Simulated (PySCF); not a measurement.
# Ways to converge the SCF of CdN⁺ (triplet), part 2 of 2

PySCF 2.14.0; each run moves one setting of the base script, with the edits that it forces.

## (4) Initial guess core

Run 2 changes initial guess: minao → core.

File input.py:

```python
from pyscf import gto, scf, mcscf, mrpt

mol = gto.M(
    atom='Cd 0 0 0; N 0 0 2.047',
    basis='lanl2dz',
    ecp={'Cd': 'lanl2dz'},
    charge=1,
    spin=2,
    symmetry=True,
    verbose=4,
)
mf = scf.ROHF(mol)
mf.init_guess = 'core'
mf.kernel()
mc = mcscf.CASSCF(mf, 8, 6)
mc.kernel()
mc.analyze()
mrpt.NEVPT(mc).kernel()
mf.dip_moment()
print('orbital energies (hartree):', mf.mo_energy[..., max(0, mol.nelec[1]-3):mol.nelec[0]+3].round(4))
```

Launch:

```console
OMP_NUM_THREADS=1 python input.py
```

The log of the run:

```text
[... 32 set-up lines left out, the same as in an earlier log ...]
initial guess = core
[... 6 set-up lines left out, the same as in an earlier log ...]
SCF conv_tol = 1e-09
[... 7 set-up lines left out, the same as in an earlier log ...]
Set gradient conv threshold to 3.16228e-05
init E= -98.3405319622739
HOMO (E1y) = -0.157060276889269  LUMO (A1) = -0.0103138077566385
cycle= 1 E= -100.190559055693  delta_E= -1.85  |g|= 1.09  |ddm|=  2.2
HOMO (E1y) = -0.409897048935316  LUMO (A1) = -0.357798580430468
cycle= 2 E= -100.547088281398  delta_E= -0.357  |g|= 0.467  |ddm|= 0.978
HOMO (E1y) = -0.477156609917521  LUMO (A1) = -0.290203420373168
cycle= 3 E= -100.616289968396  delta_E= -0.0692  |g|= 0.124  |ddm|= 0.39
HOMO (E1y) = -0.378615309180399  LUMO (A1) = -0.272756798155421
cycle= 4 E= -100.621571947595  delta_E= -0.00528  |g|= 0.032  |ddm|= 0.119
HOMO (E1y) = -0.386402203685433  LUMO (A1) = -0.268901905261671
cycle= 5 E= -100.622446936734  delta_E= -0.000875  |g|= 0.016  |ddm|= 0.0561
HOMO (E1y) = -0.380630485263737  LUMO (A1) = -0.268876982771603
cycle= 6 E= -100.622616231007  delta_E= -0.000169  |g|= 0.00408  |ddm|= 0.0277
HOMO (E1y) = -0.379721715840614  LUMO (A1) = -0.268944157214463
cycle= 7 E= -100.622644640715  delta_E= -2.84e-05  |g|= 0.000849  |ddm|= 0.01
HOMO (E1y) = -0.379450596295207  LUMO (A1) = -0.268980106147329
cycle= 8 E= -100.622645707452  delta_E= -1.07e-06  |g|= 0.000233  |ddm|= 0.00202
HOMO (E1y) = -0.37934567987686  LUMO (A1) = -0.269052153260168
cycle= 9 E= -100.622645772516  delta_E= -6.51e-08  |g|= 0.000128  |ddm|= 0.000654
HOMO (E1y) = -0.379331321834537  LUMO (A1) = -0.269045142893589
cycle= 10 E= -100.622645788226  delta_E= -1.57e-08  |g|= 2.46e-05  |ddm|= 0.000226
HOMO (E1y) = -0.379319240678897  LUMO (A1) = -0.269048459546686
cycle= 11 E= -100.622645788734  delta_E= -5.08e-10  |g|= 5.28e-06  |ddm|= 5.01e-05
HOMO (E1y) = -0.379318922328479  LUMO (A1) = -0.26904862479337
Extra cycle  E= -100.622645788759  delta_E= -2.47e-11  |g|= 2.7e-06  |ddm|= 1.16e-05
converged SCF energy = -100.622645788759

******** <class 'pyscf.mcscf.mc1step_symm.SymAdaptedCASSCF'> ********
CAS (4e+2e, 8o), ncore = 6, nvir = 13
max_cycle_macro = 50
max_cycle_micro = 4
conv_tol = 1e-07
conv_tol_grad = None
orbital rotation max_stepsize = 0.02
orbital rotation threshold for CI restart = 0.01
augmented hessian ah_max_cycle = 30
augmented hessian ah_conv_tol = 1e-12
augmented hessian ah_linear dependence = 1e-14
augmented hessian ah_level shift = 1e-08
augmented hessian ah_start_tol = 2.5
augmented hessian ah_start_cycle = 3
augmented hessian ah_grad_trust_region = 3
kf_trust_region = 3
kf_interval = 4
ci_response_space = 4
ci_grad_trust_region = 3
with_dep4 0
natorb = False
canonicalization = True
sorting_mo_energy = False
ao2mo_level = 2
internal_rotation = False
******** <class 'pyscf.fci.direct_spin1_symm.FCISolver'> ********
max. cycles = 50
conv_tol = 1e-08
davidson only = False
linear dependence = 1e-12
level shift = 0.001
max iter space = 12
nroots = 1
pspace_size = 400
spin = None
CI wfn symmetry = None
Symmetries of active orbitals: A1 A1 E1x E1y A1 E1x E1y A1
Active space CI wfn symmetry = A2
CASCI E = -100.652875891402  S^2 = 2.0000000
Set conv_tol_grad to 0.000316228
macro iter   1 ( 21 JK    4 micro), CASSCF E = -100.679562605236  dE = -2.66867138e-02  S^2 = 2.0000000
               |grad[o]|=0.108  |grad[c]|=0.0207  |ddm|=0.0915  |maxRot[o]|= 0.26
macro iter   2 ( 21 JK    4 micro), CASSCF E = -100.690328557656  dE = -1.07659524e-02  S^2 = 2.0000000
               |grad[o]|=0.0465  |grad[c]|=0.0152  |ddm|=0.0396  |maxRot[o]|=0.223
macro iter   3 ( 21 JK    4 micro), CASSCF E = -100.697952701777  dE = -7.62414412e-03  S^2 = 2.0000002
               |grad[o]|=0.0249  |grad[c]|=0.0103  |ddm|=0.0202  |maxRot[o]|=0.159
macro iter   4 ( 21 JK    4 micro), CASSCF E = -100.704682956623  dE = -6.73025485e-03  S^2 = 2.0000001
               |grad[o]|=0.018  |grad[c]|=0.00845  |ddm|=0.0159  |maxRot[o]|=0.181
macro iter   5 ( 21 JK    4 micro), CASSCF E = -100.707948890185  dE = -3.26593356e-03  S^2 = 2.0000001
               |grad[o]|=0.0114  |grad[c]|=0.00635  |ddm|=0.0122  |maxRot[o]|=0.169
macro iter   6 ( 20 JK    4 micro), CASSCF E = -100.708571196318  dE = -6.22306134e-04  S^2 = 2.0000001
               |grad[o]|=0.00724  |grad[c]|=0.00733  |ddm|=0.0131  |maxRot[o]|=0.0684
macro iter   7 ( 18 JK    4 micro), CASSCF E = -100.708743729485  dE = -1.72533166e-04  S^2 = 2.0000000
               |grad[o]|=0.00492  |grad[c]|=0.00518  |ddm|=0.00615  |maxRot[o]|= 0.02
macro iter   8 ( 15 JK    4 micro), CASSCF E = -100.708991326564  dE = -2.47597079e-04  S^2 = 2.0000000
               |grad[o]|=0.00413  |grad[c]|=0.0034  |ddm|=0.00274  |maxRot[o]|= 0.04
macro iter   9 ( 11 JK    4 micro), CASSCF E = -100.709142854994  dE = -1.51528430e-04  S^2 = 2.0000000
               |grad[o]|=0.00282  |grad[c]|=0.00202  |ddm|=0.00155  |maxRot[o]|=0.0409
macro iter  10 ( 10 JK    4 micro), CASSCF E = -100.709189714922  dE = -4.68599281e-05  S^2 = 2.0000000
               |grad[o]|=0.00147  |grad[c]|=0.000643  |ddm|=0.000729  |maxRot[o]|=0.0312
macro iter  11 (  3 JK    1 micro), CASSCF E = -100.709192183413  dE = -2.46849098e-06  S^2 = 2.0000000
               |grad[o]|=0.000372  |grad[c]|=0.00021  |ddm|=0.000129  |maxRot[o]|=0.00883
macro iter  12 (  3 JK    1 micro), CASSCF E = -100.709192188443  dE = -5.03003150e-09  S^2 = 2.0000000
               |grad[o]|=6.35e-05  |grad[c]|=3.25e-05  |ddm|=    0  |maxRot[o]|=9.48e-05
1-step CASSCF converged in  12 macro (185 JK  42 micro) steps
CASSCF canonicalization
Density matrix diagonal elements [1.9812657  1.79657146 0.99283591 0.99283591 0.19335317 0.00948708
 0.00948708 0.02416369]
CASSCF energy = -100.709192188443
CASCI E = -100.709192188443  E(CI) = -12.8609120815911  S^2 = 2.0000000
Natural occ [1.98297878 1.80989265 0.99287275 0.99287275 0.19048071 0.00945024
 0.00945024 0.01200188]
Natural orbital (expansion on meta-Lowdin AOs) in CAS space
               #1        #2        #3        #4        #5
0 Cd 5s         -0.15538  -0.58230   0.00000  -0.00000   0.65655
0 Cd 6s         -0.00177  -0.21844   0.00000  -0.00000   0.33419
0 Cd 5px        -0.00000   0.00000   0.06103  -0.00000   0.00000
0 Cd 5py         0.00000   0.00000  -0.00000   0.06103  -0.00000
0 Cd 5pz        -0.03643  -0.00606   0.00000  -0.00000  -0.07890
0 Cd 6px         0.00000  -0.00000   0.02810  -0.00000   0.00000
0 Cd 6py         0.00000  -0.00000  -0.00000   0.02810   0.00000
0 Cd 6pz        -0.01312   0.02890   0.00000  -0.00000  -0.08946
0 Cd 4dxy        0.00000   0.00000   0.00000   0.00000  -0.00000
0 Cd 4dyz        0.00000  -0.00000   0.00000  -0.07142  -0.00000
0 Cd 4dz^2       0.05584   0.00027  -0.00000  -0.00000   0.12000
0 Cd 4dxz        0.00000  -0.00000  -0.07142  -0.00000  -0.00000
0 Cd 4dx2-y2    -0.00000   0.00000   0.00000   0.00000  -0.00000
0 Cd 5dxy       -0.00000  -0.00000   0.00000  -0.00000   0.00000
0 Cd 5dyz       -0.00000   0.00000  -0.00000   0.01125   0.00000
0 Cd 5dz^2       0.00721   0.01402   0.00000   0.00000  -0.01396
0 Cd 5dxz       -0.00000   0.00000   0.01125   0.00000   0.00000
0 Cd 5dx2-y2     0.00000  -0.00000  -0.00000  -0.00000   0.00000
1 N 1s          -0.02052   0.00125   0.00000   0.00000   0.00111
1 N 2s          -0.98107   0.16321  -0.00000   0.00000  -0.03891
1 N 3s          -0.00725  -0.02188  -0.00000   0.00000  -0.05397
1 N 2px          0.00000  -0.00000   0.99462   0.00000  -0.00000
1 N 2py         -0.00000   0.00000   0.00000   0.99462   0.00000
1 N 2pz          0.08969   0.76229  -0.00000   0.00000   0.62271
1 N 3px          0.00000  -0.00000   0.03153   0.00000  -0.00000
1 N 3py         -0.00000   0.00000   0.00000   0.03153  -0.00000
1 N 3pz          0.01278   0.06275   0.00000  -0.00000  -0.19037
               #6        #7        #8
0 Cd 5s         -0.00000  -0.00000   0.07462
0 Cd 6s          0.00000  -0.00000   0.00908
0 Cd 5px         0.36483   0.00000  -0.00000
0 Cd 5py        -0.00000   0.36483   0.00000
0 Cd 5pz         0.00000   0.00000   0.45500
0 Cd 6px         0.21448  -0.00000  -0.00000
0 Cd 6py        -0.00000   0.21448  -0.00000
0 Cd 6pz         0.00000   0.00000   0.30138
0 Cd 4dxy        0.00000  -0.00000  -0.00000
0 Cd 4dyz       -0.00000  -0.04572  -0.00000
0 Cd 4dz^2      -0.00000   0.00000   0.01216
0 Cd 4dxz       -0.04572  -0.00000  -0.00000
0 Cd 4dx2-y2    -0.00000   0.00000   0.00000
0 Cd 5dxy       -0.00000   0.00000   0.00000
0 Cd 5dyz        0.00000   0.19248  -0.00000
0 Cd 5dz^2       0.00000  -0.00000   0.12310
0 Cd 5dxz        0.19248   0.00000  -0.00000
0 Cd 5dx2-y2     0.00000  -0.00000  -0.00000
1 N 1s           0.00000   0.00000   0.00178
1 N 2s           0.00000   0.00000  -0.03011
1 N 3s          -0.00000   0.00000   0.82057
1 N 2px         -0.06187  -0.00000  -0.00000
1 N 2py         -0.00000  -0.06187   0.00000
1 N 2pz          0.00000   0.00000   0.08112
1 N 3px          0.88200   0.00000   0.00000
1 N 3py          0.00000   0.88200   0.00000
1 N 3pz          0.00000  -0.00000  -0.01944
<mo_coeff-mcscf|mo_coeff-hf>  1      1        0.99988974
<mo_coeff-mcscf|mo_coeff-hf>  2      2        0.47879532
<mo_coeff-mcscf|mo_coeff-hf>  2      7        0.87288987
<mo_coeff-mcscf|mo_coeff-hf>  3      3        0.99994636
<mo_coeff-mcscf|mo_coeff-hf>  4      4        0.99994636
<mo_coeff-mcscf|mo_coeff-hf>  5      5        0.99999951
<mo_coeff-mcscf|mo_coeff-hf>  6      6        0.99999951
<mo_coeff-mcscf|mo_coeff-hf>  7      2       -0.87129035
<mo_coeff-mcscf|mo_coeff-hf>  7      7        0.48542208
<mo_coeff-mcscf|mo_coeff-hf>  8      8        0.99048009
<mo_coeff-mcscf|mo_coeff-hf>  9      9        0.99989825
<mo_coeff-mcscf|mo_coeff-hf>  10     10       0.99989825
<mo_coeff-mcscf|mo_coeff-hf>  11     11       0.91300499
<mo_coeff-mcscf|mo_coeff-hf>  12     12       0.44874692
<mo_coeff-mcscf|mo_coeff-hf>  12     19       0.76706891
<mo_coeff-mcscf|mo_coeff-hf>  12     23       0.43420478
<mo_coeff-mcscf|mo_coeff-hf>  13     13       0.44874692
<mo_coeff-mcscf|mo_coeff-hf>  13     20       0.76706891
<mo_coeff-mcscf|mo_coeff-hf>  13     24       0.43420478
<mo_coeff-mcscf|mo_coeff-hf>  14     14       0.52762654
<mo_coeff-mcscf|mo_coeff-hf>  14     25       0.44995870
<mo_coeff-mcscf|mo_coeff-hf>  14     26       0.57335309
<mo_coeff-mcscf|mo_coeff-hf>  15     12      -0.84486840
<mo_coeff-mcscf|mo_coeff-hf>  16     13      -0.84486840
<mo_coeff-mcscf|mo_coeff-hf>  17     14      -0.72929037
<mo_coeff-mcscf|mo_coeff-hf>  17     17       0.66222238
<mo_coeff-mcscf|mo_coeff-hf>  18     17      -0.46390012
<mo_coeff-mcscf|mo_coeff-hf>  18     18       0.70702223
<mo_coeff-mcscf|mo_coeff-hf>  19     15       0.90895347
<mo_coeff-mcscf|mo_coeff-hf>  20     16       0.90895347
<mo_coeff-mcscf|mo_coeff-hf>  21     21       0.99999951
<mo_coeff-mcscf|mo_coeff-hf>  22     22       0.99999951
<mo_coeff-mcscf|mo_coeff-hf>  23     19      -0.48255642
<mo_coeff-mcscf|mo_coeff-hf>  23     23       0.87556089
<mo_coeff-mcscf|mo_coeff-hf>  24     20      -0.48255642
<mo_coeff-mcscf|mo_coeff-hf>  24     24       0.87556089
<mo_coeff-mcscf|mo_coeff-hf>  25     17      -0.41438725
<mo_coeff-mcscf|mo_coeff-hf>  25     18      -0.55987063
<mo_coeff-mcscf|mo_coeff-hf>  25     25       0.56621402
<mo_coeff-mcscf|mo_coeff-hf>  26     25      -0.66666304
<mo_coeff-mcscf|mo_coeff-hf>  26     26       0.69593832
<mo_coeff-mcscf|mo_coeff-hf>  27     27       0.99997679
** Largest CI components **
  [alpha occ-orbitals] [beta occ-orbitals]            CI coefficient
  [0 1 2 3]            [0 1]                           0.917418554325
  [0 1 2 3]            [0 4]                          -0.218319376753
  [0 1 2 4]            [0 3]                          -0.113846540704
  [0 1 3 4]            [0 2]                           0.113846540704
  [0 2 3 4]            [0 4]                          -0.216917091197
 ** Mulliken pop on meta-lowdin orthogonal AOs  **
 ** Mulliken pop  **
pop of  0 Cd 5s           0.75576
pop of  0 Cd 6s           0.10969
pop of  0 Cd 5px          0.00502
pop of  0 Cd 5py          0.00502
pop of  0 Cd 5pz          0.00873
pop of  0 Cd 6px          0.00128
pop of  0 Cd 6py          0.00128
pop of  0 Cd 6pz          0.00509
pop of  0 Cd 4dxy         1.94108
pop of  0 Cd 4dyz         1.93797
pop of  0 Cd 4dz^2        1.92144
pop of  0 Cd 4dxz         1.93797
pop of  0 Cd 4dx2-y2      1.94108
pop of  0 Cd 5dxy         0.05892
pop of  0 Cd 5dyz         0.05704
pop of  0 Cd 5dz^2        0.04835
pop of  0 Cd 5dxz         0.05704
pop of  0 Cd 5dx2-y2      0.05892
pop of  1 N 1s            1.99998
pop of  1 N 2s            1.96588
pop of  1 N 3s            0.00969
pop of  1 N 2px           0.99163
pop of  1 N 2py           0.99163
pop of  1 N 2pz           1.15616
pop of  1 N 3px           0.00938
pop of  1 N 3py           0.00938
pop of  1 N 3pz           0.01457
 ** Mulliken atomic charges  **
charge of    0Cd =      1.14831
charge of    1N =     -0.14831
Mulliken spin population analysis on meta-Lowdin AOs:
 ** Mulliken pop on meta-lowdin orthogonal AOs  **
 ** Mulliken pop  **
pop of  0 Cd 5s          -0.19263
pop of  0 Cd 6s          -0.03633
pop of  0 Cd 5px          0.00483
pop of  0 Cd 5py          0.00483
pop of  0 Cd 5pz         -0.00138
pop of  0 Cd 6px          0.00118
pop of  0 Cd 6py          0.00118
pop of  0 Cd 6pz         -0.00182
pop of  0 Cd 4dxy         0.00000
pop of  0 Cd 4dyz         0.00495
pop of  0 Cd 4dz^2        0.00049
pop of  0 Cd 4dxz         0.00495
pop of  0 Cd 4dx2-y2      0.00000
pop of  0 Cd 5dxy        -0.00000
pop of  0 Cd 5dyz         0.00044
pop of  0 Cd 5dz^2       -0.00004
pop of  0 Cd 5dxz         0.00044
pop of  0 Cd 5dx2-y2     -0.00000
pop of  1 N 1s           -0.00000
pop of  1 N 2s            0.00538
pop of  1 N 3s            0.00011
pop of  1 N 2px           0.95121
pop of  1 N 2py           0.95121
pop of  1 N 2pz           0.29187
pop of  1 N 3px           0.00739
pop of  1 N 3py           0.00739
pop of  1 N 3pz          -0.00563
 ** Mulliken atomic charges  **
charge of    0Cd =     12.20892
charge of    1N =      4.79108
spop of 0 Cd 5s        -0.19263
spop of 0 Cd 6s        -0.03633
spop of 0 Cd 5px        0.00483
spop of 0 Cd 5py        0.00483
spop of 0 Cd 5pz       -0.00138
spop of 0 Cd 6px        0.00118
spop of 0 Cd 6py        0.00118
spop of 0 Cd 6pz       -0.00182
spop of 0 Cd 4dxy       0.00000
spop of 0 Cd 4dyz       0.00495
spop of 0 Cd 4dz^2      0.00049
spop of 0 Cd 4dxz       0.00495
spop of 0 Cd 4dx2-y2    0.00000
spop of 0 Cd 5dxy      -0.00000
spop of 0 Cd 5dyz       0.00044
spop of 0 Cd 5dz^2     -0.00004
spop of 0 Cd 5dxz       0.00044
spop of 0 Cd 5dx2-y2   -0.00000
spop of 1 N 1s         -0.00000
spop of 1 N 2s          0.00538
spop of 1 N 3s          0.00011
spop of 1 N 2px         0.95121
spop of 1 N 2py         0.95121
spop of 1 N 2pz         0.29187
spop of 1 N 3px         0.00739
spop of 1 N 3py         0.00739
spop of 1 N 3pz        -0.00563
Mulliken atomic spins:
spin of  0Cd =     -0.20892
spin of  1N =      2.20892

******** <class 'pyscf.mrpt.nevpt2.NEVPT'> ********
NEVPT2 (4e+2e, 8o), ncore = 6, nvir = 13
root = 0
Natural occ [1.98297878 1.80989265 0.99287275 0.99287275 0.19048071 0.00945024
 0.00945024 0.01200188]
Natural orbital (expansion on meta-Lowdin AOs) in CAS space
               #1        #2        #3        #4        #5
0 Cd 5s         -0.15538  -0.58230   0.00000  -0.00000   0.65655
0 Cd 6s         -0.00177  -0.21844   0.00000  -0.00000   0.33419
0 Cd 5px        -0.00000   0.00000   0.06103  -0.00000   0.00000
0 Cd 5py         0.00000   0.00000  -0.00000   0.06103  -0.00000
0 Cd 5pz        -0.03643  -0.00606   0.00000  -0.00000  -0.07890
0 Cd 6px         0.00000  -0.00000   0.02810  -0.00000   0.00000
0 Cd 6py         0.00000  -0.00000  -0.00000   0.02810   0.00000
0 Cd 6pz        -0.01312   0.02890   0.00000  -0.00000  -0.08946
0 Cd 4dxy        0.00000   0.00000   0.00000   0.00000  -0.00000
0 Cd 4dyz        0.00000  -0.00000   0.00000  -0.07142  -0.00000
0 Cd 4dz^2       0.05584   0.00027  -0.00000  -0.00000   0.12000
0 Cd 4dxz        0.00000  -0.00000  -0.07142  -0.00000  -0.00000
0 Cd 4dx2-y2    -0.00000   0.00000   0.00000   0.00000  -0.00000
0 Cd 5dxy       -0.00000  -0.00000   0.00000  -0.00000   0.00000
0 Cd 5dyz       -0.00000   0.00000  -0.00000   0.01125   0.00000
0 Cd 5dz^2       0.00721   0.01402   0.00000   0.00000  -0.01396
0 Cd 5dxz       -0.00000   0.00000   0.01125   0.00000   0.00000
0 Cd 5dx2-y2     0.00000  -0.00000  -0.00000  -0.00000   0.00000
1 N 1s          -0.02052   0.00125   0.00000   0.00000   0.00111
1 N 2s          -0.98107   0.16321  -0.00000   0.00000  -0.03891
1 N 3s          -0.00725  -0.02188  -0.00000   0.00000  -0.05397
1 N 2px          0.00000  -0.00000   0.99462   0.00000  -0.00000
1 N 2py         -0.00000   0.00000   0.00000   0.99462   0.00000
1 N 2pz          0.08969   0.76229  -0.00000   0.00000   0.62271
1 N 3px          0.00000  -0.00000   0.03153   0.00000  -0.00000
1 N 3py         -0.00000   0.00000   0.00000   0.03153  -0.00000
1 N 3pz          0.01278   0.06275   0.00000  -0.00000  -0.19037
               #6        #7        #8
0 Cd 5s         -0.00000  -0.00000   0.07462
0 Cd 6s          0.00000  -0.00000   0.00908
0 Cd 5px         0.36483   0.00000  -0.00000
0 Cd 5py        -0.00000   0.36483   0.00000
0 Cd 5pz         0.00000   0.00000   0.45500
0 Cd 6px         0.21448  -0.00000  -0.00000
0 Cd 6py        -0.00000   0.21448  -0.00000
0 Cd 6pz         0.00000   0.00000   0.30138
0 Cd 4dxy        0.00000  -0.00000  -0.00000
0 Cd 4dyz       -0.00000  -0.04572  -0.00000
0 Cd 4dz^2      -0.00000   0.00000   0.01216
0 Cd 4dxz       -0.04572  -0.00000  -0.00000
0 Cd 4dx2-y2    -0.00000   0.00000   0.00000
0 Cd 5dxy       -0.00000   0.00000   0.00000
0 Cd 5dyz        0.00000   0.19248  -0.00000
0 Cd 5dz^2       0.00000  -0.00000   0.12310
0 Cd 5dxz        0.19248   0.00000  -0.00000
0 Cd 5dx2-y2     0.00000  -0.00000  -0.00000
1 N 1s           0.00000   0.00000   0.00178
1 N 2s           0.00000   0.00000  -0.03011
1 N 3s          -0.00000   0.00000   0.82057
1 N 2px         -0.06187  -0.00000  -0.00000
1 N 2py         -0.00000  -0.06187   0.00000
1 N 2pz          0.00000   0.00000   0.08112
1 N 3px          0.88200   0.00000   0.00000
1 N 3py          0.00000   0.88200   0.00000
1 N 3pz          0.00000  -0.00000  -0.01944
<CAS-nat-orb|mo-hf>  7      2       -0.87514766
<CAS-nat-orb|mo-hf>  7      7        0.48223067
<CAS-nat-orb|mo-hf>  8      8        0.99000574
<CAS-nat-orb|mo-hf>  9      9        0.99995614
<CAS-nat-orb|mo-hf>  10     10       0.99995614
<CAS-nat-orb|mo-hf>  11     11       0.89982872
<CAS-nat-orb|mo-hf>  12     12       0.44875417
<CAS-nat-orb|mo-hf>  12     19       0.76711963
<CAS-nat-orb|mo-hf>  12     23       0.43423657
<CAS-nat-orb|mo-hf>  13     13       0.44875417
<CAS-nat-orb|mo-hf>  13     20       0.76711963
<CAS-nat-orb|mo-hf>  13     24       0.43423657
<CAS-nat-orb|mo-hf>  14     14       0.48870535
<CAS-nat-orb|mo-hf>  14     25       0.43051760
<CAS-nat-orb|mo-hf>  14     26       0.60726271
Sr    (-1)',   E = -0.00911297494829
Si    (+1)',   E = -0.00132731453562
Sijrs (0)  ,   E = -0.03691819833396
Sijr  (+1) ,   E = -0.00485762362638
Srsi  (-1) ,   E = -0.00331650203458
Srs   (-2) ,   E = -0.00153929400209
Sij   (+2) ,   E = -0.00072102757368
Sir   (0)' ,   E = -0.00332303166363
Nevpt2 Energy = -0.061115966718221

WARN: System has nonzero charge 1; the dipole moment is origin-dependent.
Location of origin: [0. 0. 0.]

Dipole moment(X, Y, Z, Debye):  0.00000,  0.00000, -3.45468
orbital energies (hartree): [-1.0631 -1.0413 -0.6015 -0.3793 -0.3793 -0.269  -0.143  -0.143 ]
```

Run time: 3.9 s. Hardware: 1 thread of Arm Neoverse V1, shared host.

This run: E(SCF) = -100.622646 Eh (no change), 11 cycles, E(CAS) − E(SCF) = -0.08655 Eh, NEVPT2 = -0.06112 Eh.

Natural occupations of the active orbitals: 1.98, 1.81, 0.99, 0.99, 0.19, 0.01, 0.01, 0.01. 2 lie more than 0.1 from a whole number, so several configurations matter.

## (5) All runs together

What follows sums up all 2 parts.

```
                                run  E(SCF) (hartree)  from base (eV)  cycles                                                                 after the SCF
                               base       -100.622646               0      11  NEVPT2 correlation -4.018 eV (from the SCF energy, the CASSCF gain included)
convergence threshold 1e-05 hartree       -100.622646          0.0000       8  NEVPT2 correlation -4.018 eV (from the SCF energy, the CASSCF gain included)
                 initial guess core       -100.622646          0.0000      11  NEVPT2 correlation -4.018 eV (from the SCF energy, the CASSCF gain included)
```

Wall time on 1 thread of Arm Neoverse V1, shared host, start-up included: base 3.9 s; convergence threshold 1e-05 hartree 3.9 s; initial guess core 3.9 s.

Distance from each run's final energy (log10 hartree) by cycle:

```
                                run  cycle 1  cycle 2  cycle 3  cycle 5  cycle 8  cycle 12
                               base     -0.4     -1.1     -2.2     -3.7     -7.1      done
convergence threshold 1e-05 hartree     -0.4     -1.1     -2.2     -3.7     -7.2      done
                 initial guess core     -0.4     -1.1     -2.2     -3.7     -7.1      done
```

What this shows: The SCF energy stays the same, to the digits that matter, with convergence threshold 1e-05 hartree or initial guess core. PySCF falls back to minao for a guess that it doesn't know or can't read, so that run repeats the base.
